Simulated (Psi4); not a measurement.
# HF/cc-pVDZ-DK (ZORA, density fitting) run of C16H21B (SMILES C=C(C)[C@]12C[C@](B3/C=C\C=C/[C@H](C)/C=C\3)(C1)C2)

Aim: the energy change on altering one bond length of C16H21B at HF/cc-pVDZ-DK (ZORA, density fitting), from 2 runs. 

Program for the calculation: Psi4 1.11.

1 further run of the same task is left out (set aside as unsound or not needed).

### Step 1. The system as given

The species is C16H21B (38 atoms), meant as a singlet with charge 0. SMILES: `C=C(C)[C@]12C[C@](B3/C=C\C=C/[C@H](C)/C=C\3)(C1)C2`. The coordinates come from a GFN2-xTB relaxation. This is one conformer, not always the lowest.

Some bond lengths: C1–C2 1.325 Å, C2–C3 1.499 Å, C2–C4 1.482 Å, C4–C5 1.536 Å, C5–C6 1.559 Å, C6–B7 1.573 Å, B7–C8 1.543 Å, C8–C9 1.352 Å, C9–C10 1.440 Å, C10–C11 1.337 Å, C11–C12 1.495 Å, C12–C13 1.524 Å, C12–C14 1.500 Å, B7–C15 1.544 Å, C14–C15 1.337 Å, C4–C16 1.541 Å. Some angles: C1–C2–C3 123.2°, C1–C2–C4 121.7°, C3–C2–C4 115.2°, C2–C4–C5 127.8°, C2–C4–C16 127.1°, C2–C4–C17 127.0°, C5–C4–C16 87.1°, C5–C4–C17 87.2°, C16–C4–C17 87.0°, C4–C5–C6 75.2°.

### Step 2. The response to a field at HF/cc-pVDZ-DK (ZORA, density fitting)

File input.in:

```
memory 3.3 GB

molecule m {
  C
  C 1 R2
  C 2 R3 1 A3
  C 2 R4 1 A4 3 D4
  C 4 R5 2 A5 1 D5
  C 5 R6 4 A6 2 D6
  B 6 R7 5 A7 4 D7
  C 7 R8 6 A8 5 D8
  C 8 R9 7 A9 6 D9
  C 9 R10 8 A10 7 D10
  C 10 R11 9 A11 8 D11
  C 11 R12 10 A12 9 D12
  C 12 R13 11 A13 10 D13
  C 12 R14 11 A14 10 D14
  C 14 R15 12 A15 11 D15
  C 4 R16 2 A16 1 D16
  C 4 R17 2 A17 1 D17
  H 1 R18 2 A18 4 D18
  H 1 R19 18 A19 2 D19
  H 3 R20 2 A20 1 D20
  H 3 R21 20 A21 2 D21
  H 3 R22 20 A22 21 D22
  H 5 R23 4 A23 2 D23
  H 5 R24 23 A24 4 D24
  H 8 R25 9 A25 10 D25
  H 9 R26 8 A26 25 D26
  H 10 R27 11 A27 12 D27
  H 11 R28 10 A28 27 D28
  H 12 R29 11 A29 28 D29
  H 13 R30 12 A30 29 D30
  H 13 R31 30 A31 12 D31
  H 13 R32 31 A32 30 D32
  H 14 R33 15 A33 7 D33
  H 15 R34 14 A34 33 D34
  H 16 R35 4 A35 2 D35
  H 16 R36 35 A36 4 D36
  H 17 R37 4 A37 2 D37
  H 17 R38 37 A38 4 D38

  R2 = 1.324694
  R3 = 1.499005
  A3 = 123.15471
  R4 = 1.481943
  A4 = 121.67566
  D4 = 179.93865
  R5 = 1.535768
  A5 = 127.77562
  D5 = 2.94094
  R6 = 1.558503
  A6 = 75.19623
  D6 = -179.88415
  R7 = 1.573345
  A7 = 124.94961
  D7 = -179.90134
  R8 = 1.543007
  A8 = 115.6937
  D8 = 80.42793
  R9 = 1.352414
  A9 = 131.3024
  D9 = 158.52337
  R10 = 1.439732
  A10 = 129.53793
  D10 = 12.75989
  R11 = 1.337366
  A11 = 127.14612
  D11 = 40.33358
  R12 = 1.495167
  A12 = 124.41721
  D12 = -2.23061
  R13 = 1.524013
  A13 = 112.5229
  D13 = 148.61139
  R14 = 1.500043
  A14 = 101.51092
  D14 = -90.46661
  R15 = 1.336529
  A15 = 123.13188
  D15 = 84.76725
  R16 = 1.541437
  A16 = 127.06494
  D16 = 123.31287
  R17 = 1.542518
  A17 = 127.02367
  D17 = -117.50592
  R18 = 1.076627
  A18 = 121.59696
  D18 = -0.1483
  R19 = 1.077306
  A19 = 116.45456
  D19 = -179.97077
  R20 = 1.089485
  A20 = 110.05871
  D20 = 121.28954
  R21 = 1.089671
  A21 = 107.79114
  D21 = -120.00003
  R22 = 1.08684
  A22 = 108.93345
  D22 = -118.02811
  R23 = 1.088383
  A23 = 117.0766
  D23 = -67.82238
  R24 = 1.088328
  A24 = 110.98114
  D24 = -137.89577
  R25 = 1.087954
  A25 = 113.41744
  D25 = -178.76013
  R26 = 1.088371
  A26 = 117.79193
  D26 = 3.8175
  R27 = 1.084577
  A27 = 117.95011
  D27 = -175.89982
  R28 = 1.082153
  A28 = 119.53266
  D28 = 4.62405
  R29 = 1.093213
  A29 = 109.46368
  D29 = -155.23629
  R30 = 1.088577
  A30 = 110.7736
  D30 = -179.84218
  R31 = 1.087906
  A31 = 108.44364
  D31 = 121.24642
  R32 = 1.087778
  A32 = 108.48861
  D32 = -117.64691
  R33 = 1.084267
  A33 = 121.55473
  D33 = 179.17169
  R34 = 1.085723
  A34 = 116.11386
  D34 = -3.82736
  R35 = 1.088548
  A35 = 116.3209
  D35 = -67.3332
  R36 = 1.088714
  A36 = 110.81667
  D36 = -137.14175
  R37 = 1.088592
  A37 = 116.24983
  D37 = 67.4766
  R38 = 1.088852
  A38 = 110.95418
  D38 = 136.82026
}

set basis cc-pVDZ-DK
set reference rhf
set scf_type df
set relativistic zora

properties('hf', properties=['dipole_polarizabilities'])
```

Run with:

```
$ psi4 input.in input.out -n 1
```

input.out:

```text
[...]
  Running in c1 symmetry.
[...]
  Nuclear repulsion = 1113.297474396674716
[...]
  Multiplicity = 1
[...]
  Nalpha       = 61
  Nbeta        = 61
[...]
    Number of basis functions: 343
[...]
   @DF-RHF iter   1:  -642.66660455706642    7.03143e-02   2.17926e-03 ADIIS/DIIS
[...]
   @DF-RHF iter   9:  -643.06989149202673   -4.32434e-07   3.94427e-07 DIIS
[...]
    Orbital Energies [Eh]
    ---------------------
    Doubly Occupied:
       1A    -11.260844     2A    -11.255180     3A    -11.255050
       4A    -11.245361     5A    -11.242792     6A    -11.241171
       7A    -11.235742     8A    -11.234393     9A    -11.229895
      10A    -11.227657    11A    -11.226510    12A    -11.225746
      13A    -11.217042    14A    -11.216305    15A    -11.213429
      16A    -11.204171    17A     -7.574318    18A     -1.213658
      19A     -1.135559    20A     -1.071002    21A     -1.069891
      22A     -1.013616    23A     -0.978583    24A     -0.933288
      25A     -0.900988    26A     -0.896538    27A     -0.876781
      28A     -0.869683    29A     -0.824629    30A     -0.765756
      31A     -0.739457    32A     -0.720427    33A     -0.710682
      34A     -0.660856    35A     -0.648615    36A     -0.623624
[...]
  @DF-RHF Final Energy:  -643.06989149202673
   => Energetics <=
    Nuclear Repulsion Energy =           1113.2974743966747155
    One-Electron Energy =               -3080.2380575038509960
    Two-Electron Energy =                1323.8706916151495534
    Total Energy =                       -643.0698914920267271
[...]
 Multipole Moments:
 ------------------------------------------------------------------------------------
     Multipole            Electronic (a.u.)      Nuclear  (a.u.)        Total (a.u.)
 ------------------------------------------------------------------------------------
 L = 1.  Multiply by 2.5417464519 to convert [e a0] to [Debye]
 Dipole X            :         -2.1949473            2.2504990            0.0555516
 Dipole Y            :          3.7577398           -3.0967241            0.6610157
 Dipole Z            :          4.0566661           -3.6149210            0.4417451
 Magnitude           :                                                    0.7969733
[...]
```

Run time: 8.8 min. Hardware: 1 thread of Intel Xeon 6975P-C (Granite Rapids), shared host; peak memory 2.7 GiB.

### Step 3. The distorted shape, same level

File job.py:

```python
import psi4

psi4.set_memory('3300 MB')
psi4.set_num_threads(1)
psi4.core.set_output_file('c16h21b.out', False)

geom = psi4.geometry("""
0 1
C
C 1 1.324694
C 2 1.499005 1 123.15471
C 2 1.481943 1 121.67566 3 179.93865
C 4 1.535768 2 127.77562 1 2.94094
C 5 1.558503 4 75.19623 2 -179.88415
B 6 1.573345 5 124.94961 4 -179.90134
C 7 1.543007 6 115.6937 5 80.42793
C 8 1.352414 7 131.3024 6 158.52337
C 9 1.439732 8 129.53793 7 12.75989
C 10 1.337366 9 127.14612 8 40.33358
C 11 1.495167 10 124.41721 9 -2.23061
C 12 1.524013 11 112.5229 10 148.61139
C 12 1.500043 11 101.51092 10 -90.46661
C 14 1.336529 12 123.13188 11 84.76725
C 4 1.541437 2 127.06494 1 123.31287
C 4 1.542518 2 127.02367 1 -117.50592
H 1 1.076627 2 121.59696 4 -0.1483
H 1 1.077306 18 116.45456 2 -179.97077
H 3 1.089485 2 110.05871 1 121.28954
H 3 1.089671 20 107.79114 2 -120.00003
H 3 1.08684 20 108.93345 21 -118.02811
H 5 1.088383 4 117.0766 2 -67.82238
H 5 1.088328 23 110.98114 4 -137.89577
H 8 1.087954 9 113.41744 10 -178.76013
H 9 1.088371 8 117.79193 25 3.8175
H 10 1.084577 11 117.95011 12 -175.89982
H 11 1.515 10 119.53264 27 4.62407
H 12 1.093213 11 109.46368 10 25.27105
H 13 1.088577 12 110.7736 29 -179.84218
H 13 1.087906 30 108.44364 12 121.24642
H 13 1.087778 31 108.48861 30 -117.64691
H 14 1.084267 15 121.55473 7 179.17169
H 15 1.085723 14 116.11386 33 -3.82736
H 16 1.088548 4 116.3209 2 -67.3332
H 16 1.088714 35 110.81667 4 -137.14175
H 17 1.088592 4 116.24983 2 67.4766
H 17 1.088852 37 110.95418 4 136.82026
""")

options = {'reference': 'rhf', 'scf_type': 'df', 'relativistic': 'zora'}
psi4.set_options(options)

e = psi4.properties("hf/cc-pVDZ-DK", properties=['dipole_polarizabilities'])
print('E =', round(e, 9))
```

Run with:

```
$ python job.py
```

c16h21b.out:

```text
[...]
  Running in c1 symmetry.
[...]
  Nuclear repulsion = 1111.292033760239519
[...]
  Multiplicity = 1
[...]
  Nalpha       = 61
  Nbeta        = 61
[...]
    Number of basis functions: 343
[...]
   @DF-RHF iter   1:  -642.58928246490723   -6.94643e-02   2.20488e-03 DIIS/ADIIS
[...]
   @DF-RHF iter   9:  -643.00706383464478   -8.37335e-07   6.54595e-07 DIIS
[...]
    Orbital Energies [Eh]
    ---------------------
    Doubly Occupied:
       1A    -11.295301     2A    -11.265417     3A    -11.256979
       4A    -11.252607     5A    -11.246804     6A    -11.244003
       7A    -11.235882     8A    -11.235271     9A    -11.231270
      10A    -11.228985    11A    -11.227256    12A    -11.226994
      13A    -11.218590    14A    -11.217186    15A    -11.216804
      16A    -11.206299    17A     -7.576827    18A     -1.214983
      19A     -1.136359    20A     -1.073803    21A     -1.071706
      22A     -1.012593    23A     -0.978532    24A     -0.934149
      25A     -0.902228    26A     -0.897786    27A     -0.877945
      28A     -0.870263    29A     -0.820508    30A     -0.760756
      31A     -0.740188    32A     -0.718509    33A     -0.701011
      34A     -0.658448    35A     -0.650052    36A     -0.622069
[...]
  @DF-RHF Final Energy:  -643.00706383464478
   => Energetics <=
    Nuclear Repulsion Energy =           1111.2920337602395193
    One-Electron Energy =               -3076.0341814198282009
    Two-Electron Energy =                1321.7350838249440130
    Total Energy =                       -643.0070638346446685
[...]
 Multipole Moments:
 ------------------------------------------------------------------------------------
     Multipole            Electronic (a.u.)      Nuclear  (a.u.)        Total (a.u.)
 ------------------------------------------------------------------------------------
 L = 1.  Multiply by 2.5417464519 to convert [e a0] to [Debye]
 Dipole X            :         -2.4120076            2.4038990           -0.0081086
 Dipole Y            :          3.4029996           -2.8835443            0.5194553
 Dipole Z            :          3.6565261           -3.3552577            0.3012685
 Magnitude           :                                                    0.6005516
[...]
```

The script printed:

```text
E = -643.007063835
```

It took 9.7 min on 1 thread of Intel Xeon 6975P-C (Granite Rapids), shared host; peak memory 2.7 GiB.

### Step 4. Results

At HF/cc-pVDZ-DK (ZORA, density fitting):

| quantity | value |
| --- | --- |
| first shape: total energy | -643.06989 Eh |
| first shape: dipole moment | 2.03 D |
| first shape: HOMO energy | -8.66 eV |
| first shape: LUMO energy | 2.09 eV |
| first shape: HOMO–LUMO gap | 10.75 eV |
| first shape: mean static polarisability | 176.9 bohr³ |
| distorted shape: total energy | -643.00706 Eh |
| distorted shape: dipole moment | 1.53 D |
| distorted shape: HOMO energy | -8.77 eV |
| distorted shape: LUMO energy | 2.01 eV |
| distorted shape: HOMO–LUMO gap | 10.78 eV |
| distorted shape: mean static polarisability | 182.2 bohr³ |
| energy change with the C11–H28 bond stretched from 1.082 to 1.515 Å | 1.710 eV |

What this shows: With the C11–H28 bond stretched from 1.082 to 1.515 Å the energy rises by 1.71 eV (165 kJ/mol). The first shape isn't relaxed at this level, so the change isn't measured from a minimum.
